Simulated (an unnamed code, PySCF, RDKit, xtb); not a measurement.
# Solving BeAlSbHF, step by step

Task: start from the formula BeAlSbHF, draw up candidate structures, narrow them down in stages, and characterise the one that lies lowest at 298.15 K.

The funnel: GFN2-xTB relaxations, single points with a density functional, relaxations at PBE0-D3(BJ)/def2-SVP, harmonic vibrations, and a last energy at a higher level. All values are calculated.

4 further runs of the same task are left out: 1 for a known fault of the program, 3 set aside as unsound or not needed.

### 1 Drawing up candidates

All bonding patterns within simple valence rules are listed by program: one Lewis structure each, at most two rings and one unusual centre or charged pair. O–O, O–halogen and N–halogen bonds and N–N–N chains are not drawn. 

```tsv
label	SMILES	spin
c024	[F][SbH][Be][Al]	triplet
c069	[F][Sb]1[BeH-][Al+]1	singlet
c154	[BeH][Sb-][Al+][F]	singlet
c182	[F][SbH][Be][Al]	singlet
c306	[F][Be-]1[Al+][SbH]1	singlet
c369	[BeH][Sb]([F])[Al]	triplet
c439	[F][Be][Sb-][AlH+]	singlet
c537	[F][Be][SbH][Al]	triplet
c780	[F][Al]1[Be][SbH]1	singlet
c788	[BeH][Al+][Sb-][F]	singlet
c823	[BeH][Sb]([F])[Al]	singlet
c894	[F][Be][Al+][SbH-]	singlet
c954	[F][Sb]1[Be][AlH]1	singlet
```

Candidates are built by distance geometry, with a force field where one applies, in up to four conformers (letters a to d). 6 starts with atoms placed at random are added, to find patterns that the rules miss.

### 2 Cheap relaxation of all starts

All 19 starts are relaxed the same way. One of them, c306a (enumerated, embedded by distance geometry and UFF), in full:

start.xyz reads:

```xyz
5
c306a
Al    -2.043137    -0.960380     1.227398
Be    -1.344664     1.163630    -1.464344
F     -2.133986     0.956052    -1.552748
Sb    -0.385428     1.036394     0.730329
H     -1.513231     2.208919     1.265130
```

The run is started by

```bash
$ xtb start.xyz --gfn 2 --opt
```

Log, shortened:

```text
* xtb version 6.7.1
[...]
          :  # basis functions                  29          :
[...]
          :  # electrons                        18          :
[...]
          :  Hamiltonian                  GFN2-xTB          :
[...]
          :  net charge                          0          :
          :  unpaired electrons                  0          :
[...]
   *** convergence criteria satisfied after 31 iterations ***
[...]
   *** GEOMETRY OPTIMIZATION CONVERGED AFTER 37 ITERATIONS ***
[...]
   *** convergence criteria satisfied after 3 iterations ***
[...]
         ::                     SUMMARY                     ::
         :::::::::::::::::::::::::::::::::::::::::::::::::::::
         :: total energy              -9.235007637155 Eh    ::
         :: gradient norm              0.000680024306 Eh/a0 ::
         :: HOMO-LUMO gap              1.385516099702 eV    ::
         ::.................................................::
         :: SCC energy                -9.273064465840 Eh    ::
         :: -> isotropic ES           -0.017251056951 Eh    ::
         :: -> anisotropic ES         -0.001587407403 Eh    ::
         :: -> anisotropic XC         -0.018782985298 Eh    ::
         :: -> dispersion             -0.002467571203 Eh    ::
         :: repulsion energy           0.038056828685 Eh    ::
         :: add. restraining           0.000000000000 Eh    ::
         :: total charge               0.000000000000 e     ::
         :::::::::::::::::::::::::::::::::::::::::::::::::::::
[...]
         9        2.0000           -0.3181467              -8.6572 (HOMO)
        10                         -0.2672300              -7.2717 (LUMO)
[...]
     #   Z          covCN         q      C6AA      α(0)
     1  13          2.656     0.193    97.852    20.193
     2   4          2.462     0.534    13.372     8.442
     3   9          0.668    -0.474    14.518     4.498
     4  51          1.802    -0.133   431.154    40.667
     5   1          0.851    -0.119     6.337     3.945
[...]
     #   Z sym  total        # sym  WBO       # sym  WBO       # sym  WBO
 ---------------------------------------------------------------------------
     1  13      2.980 --     4      1.541     5      0.906     2      0.524
     2   4      2.318 --     3      0.916     4      0.854     1      0.524
     3   9      0.944 --     2      0.916
     4  51      2.471 --     1      1.541     2      0.854
     5   1      0.986 --     1      0.906
 ---------------------------------------------------------------------------
[...]
molecular dipole:
                 x           y           z       tot (Debye)
 q only:        0.685       0.310       0.601
   full:       -0.418      -0.138       0.442       1.585
molecular quadrupole (traceless):
[...]
          | TOTAL ENERGY               -9.235007637155 Eh   |
          | GRADIENT NORM               0.000680024306 Eh/α |
          | HOMO-LUMO GAP               1.385516099702 eV   |
           -------------------------------------------------
[...]
```

### 3 Distinct minima at GFN2-xTB

18 of the 19 relaxations converged; 10 ended on a minimum already found. 8 distinct structures remain:

```tsv
label	start	SMILES after	spin	energy (kcal/mol)	note
c069a	drawn and random	[F][Al]1[BeH][Sb]1 ‡	singlet	0.0	bonds changed
c823a	drawn and random	[BeH][Al]([F])[Sb] ‡	singlet	11.8	bonds changed
c780a	drawn and random	[F][AlH]1[Be][Sb]1 ‡	singlet	15.1	bonds changed
c369a	drawn	[BeH][Al]([F])[Sb] ‡	triplet	18.0	bonds changed
c182a	drawn	[F][Be]1[AlH][Sb]1 ‡	singlet	23.4	bonds changed
c024a	drawn	[F][AlH]1[Be][Sb]1 ‡	triplet	34.2	bonds changed
c894a	drawn and random	[Sb][AlH]1[Be][F]1 ‡	singlet	41.0	bonds changed
c537a	drawn	[F][Be][AlH][Sb] ‡	triplet	44.7	bonds changed
```

‡ marks the bonded skeleton alone, with all bonds drawn single: no Lewis structure was assigned that passes a check against the bond lengths.

GFN2-xTB has no spin polarisation, so it can't rank spin states and is rough for open shells.

### 4 Screening with a density functional

A choice of the minima (the low ones first, few conformers of a pattern, up to a cap) and the lowest that fell apart get a single point at r2SCAN-D4/def2-SVP on the tight-binding geometry, and one at HF/STO-3G for comparison. The lowest singlets are also tried as triplets at the same geometry (label ending in t). The first, c069a:

input.yaml reads:

```yaml
crystal:
  periodic: [false, false, false]
  atoms:
    - {symbol: Al, position_ang: [-1.767052, -0.044467, -0.642043]}
    - {symbol: Be, position_ang: [-1.226031, 1.765266, 0.712879]}
    - {symbol: F, position_ang: [-1.217045, -0.515836, -2.148360]}
    - {symbol: Sb, position_ang: [-2.852623, 0.314448, 1.617086]}
    - {symbol: H, position_ang: [-0.428327, 2.782266, 0.649210]}
basis:
  gaussian:
    orbitals: def2-SVP
hamiltonian:
  xc: r2scan
  dispersion: d4
scf:
  lower_state_search: "off"
```

The run is started by

```bash
$ dft run input.yaml --threads 1 --pin off --max-ram 2610MiB --events-out events.jsonl --progress --plain --runs-dir runs
```

Log, shortened:

```text
Warning: RAYON_NUM_THREADS=1 ignored (pool sized by the plan → 1); use --threads N
Functional definition: r2SCAN
  name "r2SCAN"
[...]
849 factors; their error is unknown
[...]
mean field -16266.06360818 eV, -597.7668120666 hartree, gradient 2.5e-6 eV, S^2 0.000000; 0 other end points of the search recorded, 0 dependent functions left out
reference -16266.06362040 eV, -597.7668125157 hartree; 25, 25 occupied and 47, 47 virtual orbitals, 849 factors
Total energy: -16266.08940652 eV, -597.7677601384 hartree
Checks for a lower state left out: stability, starts, cluster_reference, orbital_swaps, neighbouring_geometries, increment
```

Run time: 2.5 s. Hardware: 1 thread of Arm Neoverse V1, shared host.

Relative energies in kcal/mol, each column from its lowest structure that stays in one piece:

```tsv
label	SMILES	spin	GFN2-xTB	HF/STO-3G	r2SCAN-D4/def2-SVP
c182a	[F][Be]1[AlH][Sb]1 ‡	singlet	23.4	21.9	0.0
c069a	[F][Al]1[BeH][Sb]1 ‡	singlet	0.0	46.9	15.7
c537a	[F][Be][AlH][Sb] ‡	triplet	44.7	0.0	19.7
c182at	[F][Be]1[AlH][Sb]1 ‡	triplet	–	–	30.2
c369a	[BeH][Al]([F])[Sb] ‡	triplet	18.0	32.7	34.2
c069at	[F][Al]1[BeH][Sb]1 ‡	triplet	–	–	36.3
c024a	[F][AlH]1[Be][Sb]1 ‡	triplet	34.2	62.9	41.6
c780a	[F][AlH]1[Be][Sb]1 ‡	singlet	15.1	83.8	44.2
c823a	[BeH][Al]([F])[Sb] ‡	singlet	11.8	87.9	63.6
```

‡ marks the bonded skeleton alone, with all bonds drawn single: no Lewis structure was assigned that passes a check against the bond lengths.

### 5 Third filter: density-functional geometries

3 candidates are relaxed at PBE0-D3(BJ)/def2-SVP (chosen among the lowest in one piece, with other spins of them). The first, c182a:

input.yaml reads:

```yaml
crystal:
  periodic: [false, false, false]
  atoms:
    - {symbol: Al, position_ang: [-0.450221, 1.707564, 1.607571]}
    - {symbol: Be, position_ang: [0.326409, -0.283889, 0.530295]}
    - {symbol: F, position_ang: [1.597634, -0.499442, -0.018845]}
    - {symbol: Sb, position_ang: [-1.887922, -0.330143, 1.318640]}
    - {symbol: H, position_ang: [0.354220, 3.106654, 1.874720]}
basis:
  gaussian:
    orbitals: def2-SVP
hamiltonian:
  xc: {name: PBE0}
  dispersion: d3bj
scf:
  lower_state_search: "off"
relax:
  f_tol: 0.003
```

The run is started by

```bash
$ dft run input.yaml --threads 1 --pin off --max-ram 2610MiB --events-out events.jsonl --progress --plain --runs-dir runs
```

Log, shortened:

```text
Warning: RAYON_NUM_THREADS=1 ignored (pool sized by the plan → 1); use --threads N
[...]
Functional definition: PBE0
  name "PBE0"
[...]
862 factors; integrals over basis functions are off by at most 3.1e-4 eV
[...]
mean field -16260.07871296 eV, -597.5468712239 hartree, gradient 2.9e-6 eV, S^2 0.000000; 0 other end points of the search recorded, 0 dependent functions left out
[...]
reference -16260.07874320 eV, -597.5468723353 hartree; 25, 25 occupied and 47, 47 virtual orbitals, 862 factors
relax step   1: F+E_penalty+E_count = -16260.19261093 eV  Δ(F+E_penalty+E_count) = +0.000e0 eV  max|allowed force component| = 1.081e0 eV/Å  Δτ_max = 0.0000 Å  (15 SCF iters, accepted)
[...]
relax step   7: F+E_penalty+E_count = -16260.47855879 eV  Δ(F+E_penalty+E_count) = -7.786e-5 eV  max|allowed force component| = 3.535e-3 eV/Å  Δτ_max = 0.0024 Å  (15 SCF iters, accepted)
[...]
relax step   8: F+E_penalty+E_count = -16260.47856757 eV  Δ(F+E_penalty+E_count) = -8.779e-6 eV  max|allowed force component| = 2.169e-3 eV/Å  Δτ_max = 0.0046 Å  (14 SCF iters, accepted)
Total energy: -16260.47859803 eV, -597.5615667294 hartree
Atom 0 at    -0.550037     1.873912     1.711230 Å, force     0.000483    -0.000145    -0.000240 eV/Å
Atom 1 at     0.392566    -0.466540     0.433233 Å, force     0.001960     0.000287    -0.000603 eV/Å
Atom 2 at     1.638064    -0.760701    -0.137873 Å, force    -0.002169     0.000350     0.000932 eV/Å
Atom 3 at    -1.726242    -0.196835     1.312636 Å, force    -0.000110    -0.000239    -0.000051 eV/Å
Atom 4 at     0.185769     3.250908     1.993154 Å, force    -0.000163    -0.000253    -0.000038 eV/Å
Dipole moment:    -0.190700     0.431803     0.241904 e Å
Checks for a lower state left out: stability, starts, cluster_reference, orbital_swaps, neighbouring_geometries, increment
```

It took 22 s on 1 thread of Arm Neoverse V1, shared host.

Energy change by step (eV): 0.0000, -0.1875, -0.2770, -0.2849, -0.2859, -0.2858, -0.2859, -0.2860.

After the run. Bond lengths: Be2–F3 1.401 Å, Al1–Sb4 2.415 Å, Be2–Sb4 2.310 Å, Al1–H5 1.587 Å. Angles: F3–Be2–Sb4 174.2°, Al1–Sb4–Be2 73.5°, Sb4–Al1–H5 178.4°.

### 6 Ranking at PBE0-D3(BJ)/def2-SVP

```tsv
label	spin	r2SCAN-D4/def2-SVP (kcal/mol)	PBE0-D3(BJ)/def2-SVP, relaxed (kcal/mol)	time	note
c182a	singlet	0.0	0.0	22 s	rearranged to [F][Be][Sb][AlH] ‡
c069a	singlet	15.7	11.6	23 s	rearranged to [BeH][Sb][Al][F] ‡
c537a	triplet	19.7	23.2	37 s
```

‡ marks the bonded skeleton alone, with all bonds drawn single: no Lewis structure was assigned that passes a check against the bond lengths.

c182a: Bond lengths: Be2–F3 1.401 Å, Al1–Sb4 2.415 Å, Be2–Sb4 2.310 Å, Al1–H5 1.587 Å. Angles: F3–Be2–Sb4 174.2°, Al1–Sb4–Be2 73.5°, Sb4–Al1–H5 178.4°.

c069a: Bond lengths: Al1–F3 1.654 Å, Al1–Sb4 2.417 Å, Be2–Sb4 2.317 Å, Be2–H5 1.343 Å. Angles: F3–Al1–Sb4 176.8°, Al1–Sb4–Be2 71.9°, Sb4–Be2–H5 179.7°.

c537a: Bond lengths: Al1–Be2 2.306 Å, Be2–F3 1.397 Å, Al1–Sb4 2.642 Å, Al1–H5 1.600 Å. Angles: Al1–Be2–F3 177.5°, Be2–Al1–Sb4 120.3°, Be2–Al1–H5 122.4°, Sb4–Al1–H5 117.3°.

### 7 Are they minima? Harmonic frequencies

The lowest few in one piece go on as finalists. Harmonic vibrations at PBE0-D3(BJ)/def2-SVP test each finalist and give the zero-point energy and the thermal terms. The first, c182a:

input.yaml reads:

```yaml
basis:
  gaussian:
    orbitals: def2-SVP
crystal:
  periodic: [false, false, false]
  atoms:
    - {symbol: Al, position_ang: [-0.550037, 1.873912, 1.711230]}
    - {symbol: Be, position_ang: [0.392566, -0.466540, 0.433233]}
    - {symbol: F, position_ang: [1.638064, -0.760701, -0.137873]}
    - {symbol: Sb, position_ang: [-1.726242, -0.196835, 1.312636]}
    - {symbol: H, position_ang: [0.185769, 3.250908, 1.993154]}
hamiltonian:
  xc: pbe0
  dispersion: d3bj
scf:
  lower_state_search: off
phonons: {}
```

The run is started by

```bash
$ dft run input.yaml --threads 1 --pin off --max-ram 2610MiB --events-out events.jsonl --progress --plain --runs-dir runs
```

Log, shortened:

```text
Warning: RAYON_NUM_THREADS=1 ignored (pool sized by the plan → 1); use --threads N
Functional definition: PBE0
  name "PBE0"
[...]
862 factors; integrals over basis functions are off by at most 2.6e-4 eV
[...]
mean field -16260.35754428 eV, -597.5571180861 hartree, gradient 2.8e-6 eV, S^2 0.000000; 0 other end points of the search recorded, 0 dependent functions left out
[...]
reference -16260.35757451 eV, -597.5571191970 hartree; 25, 25 occupied and 47, 47 virtual orbitals, 862 factors
[...]
862 factors; integrals over basis functions are off by at most 2.6e-4 eV
mean field -16260.35756152 eV, -597.5571187198 hartree, gradient 2.3e-6 eV, S^2 0.000000; 0 other end points of the search recorded, 0 dependent functions left out
[...]
reference -16260.35759175 eV, -597.5571198306 hartree; 25, 25 occupied and 47, 47 virtual orbitals, 862 factors
[...]
862 factors; integrals over basis functions are off by at most 2.6e-4 eV
[...]
mean field -16260.35754246 eV, -597.5571180191 hartree, gradient 1.2e-6 eV, S^2 0.000000; 0 other end points of the search recorded, 0 dependent functions left out
[...]
reference -16260.35757269 eV, -597.5571191300 hartree; 25, 25 occupied and 47, 47 virtual orbitals, 862 factors
Total energy: -16260.47859752 eV, -597.5615667106 hartree
Atom 0 at    -0.550037     1.873912     1.711230 Å, force     0.000453    -0.000053    -0.000192 eV/Å
Atom 1 at     0.392566    -0.466540     0.433233 Å, force     0.002309     0.000249    -0.000746 eV/Å
Atom 2 at     1.638064    -0.760701    -0.137873 Å, force    -0.002535     0.000358     0.001069 eV/Å
Atom 3 at    -1.726242    -0.196835     1.312636 Å, force    -0.000077    -0.000322    -0.000097 eV/Å
Atom 4 at     0.185769     3.250908     1.993154 Å, force    -0.000150    -0.000231    -0.000034 eV/Å
Dipole moment:    -0.190699     0.431802     0.241903 e Å
Vibrations: 89.45 229.91 263.35 303.89 356.54 392.54 408.37 1281.45 1942.95 cm⁻¹, zero-point energy 0.326603 eV
Checks for a lower state left out: stability, starts, cluster_reference, orbital_swaps, neighbouring_geometries, increment
```

Wall time 65 s (1 thread of Arm Neoverse V1, shared host).

### 8 Zero-point energy and free-energy terms

At 298.15 K and 1 atm, ideal gas, rigid rotor and harmonic oscillator:

```tsv
label	SMILES	spin	point group	lowest mode (cm⁻¹)	zero-point (kcal/mol)	G − E (kcal/mol)
c182a	[F][Be][Sb][AlH] ‡	singlet	Cs	89	7.5	-12.3
c069a	[BeH][Sb][Al][F] ‡	singlet	Cs	115	7.5	-12.3
c537a	[F][Be][AlH][Sb] ‡	triplet	Cs	52	7.5	-13.5
```

‡ marks the bonded skeleton alone, with all bonds drawn single: no Lewis structure was assigned that passes a check against the bond lengths.

### 9 Energies at the top level

Single points at CCSD(T)/def2-TZVPP on the refined geometries decide the order.

c182a, CCSD(T)/def2-TZVPP:

Edit input.yaml of step 7 so:

```diff
@@ -1,4 +1 @@
-basis:
-  gaussian:
-    orbitals: def2-SVP
 crystal:
@@ -11,7 +8,7 @@
     - {symbol: H, position_ang: [0.185769, 3.250908, 1.993154]}
-hamiltonian:
-  xc: pbe0
-  dispersion: d3bj
-scf:
-  lower_state_search: off
-phonons: {}
+basis:
+  gaussian:
+    orbitals: def2-TZVPP
+correlation:
+  method: ccsd_t
+  frozen_orbitals: {Be: 0, F: 1, H: 0, Sb: 4, Al: 5}
```

The run is started by

```bash
$ dft run input.yaml --threads 1 --pin off --max-ram 2610MiB --events-out events.jsonl --progress --plain --runs-dir runs
```

Log, shortened:

```text
Warning: RAYON_NUM_THREADS=1 ignored (pool sized by the plan → 1); use --threads N
Functional definition: HF
  name "HF"
[...]
1158 factors; integrals over basis functions are off by at most 1.2e-3 eV
[...]
mean field -16217.55951975 eV, -595.9843196940 hartree, gradient 2.5e-6 eV, S^2 0.000000; 0 other end points of the search recorded, 0 dependent functions left out
10 core orbitals not correlated, not the lowest: weight in the atoms' cores, before any rotation towards them, 1.000 or more for the frozen orbitals, at most 0.000 for the correlated occupied ones
reference -16217.55951975 eV, -595.9843196940 hartree; 15, 15 occupied and 131, 131 virtual orbitals, 1158 factors
second order -20.07318862 eV of doubles, -0.00000000 eV of singles
cycle   1  -19.47680054 eV  change    6.0e-1 eV  update   1.2e-1
[...]
cycle  12  -20.08113656 eV  change   -9.0e-6 eV  update   6.1e-6
perturbative correction -0.72200473 eV, -0.0265331845 hartree
Total energy: -16238.36266104 eV, -596.7488210356 hartree
```

Run time: 92 s. Hardware: 1 thread of Arm Neoverse V1, shared host; peak memory 1.2 GiB.

### 10 c069a at CCSD(T)/def2-TZVPP

input.yaml reads:

```yaml
crystal:
  periodic: [false, false, false]
  atoms:
    - {symbol: Al, position_ang: [-1.848653, -0.203808, -0.704817]}
    - {symbol: Be, position_ang: [-1.245578, 1.938666, 0.961260]}
    - {symbol: F, position_ang: [-1.260234, -0.612028, -2.196173]}
    - {symbol: Sb, position_ang: [-2.785900, 0.284493, 1.468659]}
    - {symbol: H, position_ang: [-0.350713, 2.894353, 0.659843]}
basis:
  gaussian:
    orbitals: def2-TZVPP
correlation:
  method: ccsd_t
  frozen_orbitals: {Be: 0, F: 1, H: 0, Sb: 4, Al: 5}
```

The run is started by

```bash
$ dft run input.yaml --threads 1 --pin off --max-ram 2610MiB --events-out events.jsonl --progress --plain --runs-dir runs
```

Log, shortened:

```text
Warning: RAYON_NUM_THREADS=1 ignored (pool sized by the plan → 1); use --threads N
Functional definition: HF
  name "HF"
[...]
1156 factors; integrals over basis functions are off by at most 1.2e-3 eV
[...]
mean field -16217.15736828 eV, -595.9695409001 hartree, gradient 2.7e-6 eV, S^2 0.000000; 0 other end points of the search recorded, 0 dependent functions left out
10 core orbitals not correlated, not the lowest: weight in the atoms' cores, before any rotation towards them, 1.000 or more for the frozen orbitals, at most 0.000 for the correlated occupied ones
reference -16217.15736828 eV, -595.9695409001 hartree; 15, 15 occupied and 131, 131 virtual orbitals, 1156 factors
second order -20.09057943 eV of doubles, -0.00000000 eV of singles
cycle   1  -19.48552290 eV  change    6.1e-1 eV  update   1.2e-1
[...]
cycle  12  -20.08834847 eV  change   -1.3e-5 eV  update   5.6e-6
perturbative correction -0.71752715 eV, -0.0263686364 hartree
Total energy: -16237.96324389 eV, -596.7341427263 hartree
```

It took 37 s on 1 thread of Arm Neoverse V1, shared host; peak memory 0.91 GiB.

Not all finalists finished at this level, so the ranking falls back on PBE0-D3(BJ)/def2-SVP.

### 11 Free energies and the winner

Energies in kcal/mol from c182a; G adds the thermal terms to the PBE0-D3(BJ)/def2-SVP energy.

```tsv
label	SMILES	spin	PBE0-D3(BJ)/def2-SVP	G	share at equilibrium	T1
c182a	[F][Be][Sb][AlH] ‡	singlet	0.0	0.0	100.0 %	0.014
c069a	[BeH][Sb][Al][F] ‡	singlet	11.6	11.6	< 0.1 %	0.013
c537a	[F][Be][AlH][Sb] ‡	triplet	23.2	22.0	< 0.1 %	–
```

‡ marks the bonded skeleton alone, with all bonds drawn single: no Lewis structure was assigned that passes a check against the bond lengths.

Lowest found: c182a, `[F][Be][Sb][AlH]` ‡, a singlet of point group Cs. Bond lengths: Be2–F3 1.401 Å, Al1–Sb4 2.415 Å, Be2–Sb4 2.310 Å, Al1–H5 1.587 Å. Angles: F3–Be2–Sb4 174.2°, Al1–Sb4–Be2 73.5°, Sb4–Al1–H5 178.4°.

```xyz
5

Al   -0.5500    1.8739    1.7112
Be    0.3926   -0.4665    0.4332
F     1.6381   -0.7607   -0.1379
Sb   -1.7262   -0.1968    1.3126
H     0.1858    3.2509    1.9932
```

‡ marks the bonded skeleton alone, with all bonds drawn single: no Lewis structure was assigned that passes a check against the bond lengths.

### 12 Density, orbitals and dipole (PBE0/def2-TZVPD)

input.yaml reads:

```yaml
crystal:
  periodic: [false, false, false]
  atoms:
    - {symbol: Al, position_ang: [-0.550037, 1.873912, 1.711230]}
    - {symbol: Be, position_ang: [0.392566, -0.466540, 0.433233]}
    - {symbol: F, position_ang: [1.638064, -0.760701, -0.137873]}
    - {symbol: Sb, position_ang: [-1.726242, -0.196835, 1.312636]}
    - {symbol: H, position_ang: [0.185769, 3.250908, 1.993154]}
basis:
  gaussian:
    orbitals: def2-TZVPD
hamiltonian:
  xc: {name: PBE0}
output:
  forces: true
  orbitals: {seedname: orbitals}
```

The run is started by

```bash
$ dft run input.yaml --threads 1 --pin off --max-ram 2610MiB --events-out events.jsonl --progress --plain --runs-dir runs
```

Log, shortened:

```text
Warning: RAYON_NUM_THREADS=1 ignored (pool sized by the plan → 1); use --threads N
Functional definition: PBE0
  name "PBE0"
[...]
1182 factors; their error is unknown
[...]
mean field -16266.82974149 eV, -597.7949669465 hartree, gradient 1.9e-5 eV, S^2 0.000000; 0 other end points of the search recorded, 0 dependent functions left out
[...]
reference -16266.82978216 eV, -597.7949684412 hartree; 25, 25 occupied and 145, 145 virtual orbitals, 1182 factors
Total energy: -16266.82978216 eV, -597.7949684412 hartree
Atom 0 at    -0.550037     1.873912     1.711230 Å, force     0.044868    -0.026687    -0.027006 eV/Å
Atom 1 at     0.392566    -0.466540     0.433233 Å, force     0.665743    -0.164083    -0.308007 eV/Å
Atom 2 at     1.638064    -0.760701    -0.137873 Å, force    -0.637123     0.186736     0.306628 eV/Å
Atom 3 at    -1.726242    -0.196835     1.312636 Å, force    -0.044260     0.044488     0.033892 eV/Å
Atom 4 at     0.185769     3.250908     1.993154 Å, force    -0.029228    -0.040454    -0.005506 eV/Å
Dipole moment:    -0.208117     0.448076     0.254746 e Å
```

It took 9 s on 1 thread of Arm Neoverse V1, shared host.

(Part 1 of 2 ends here.)
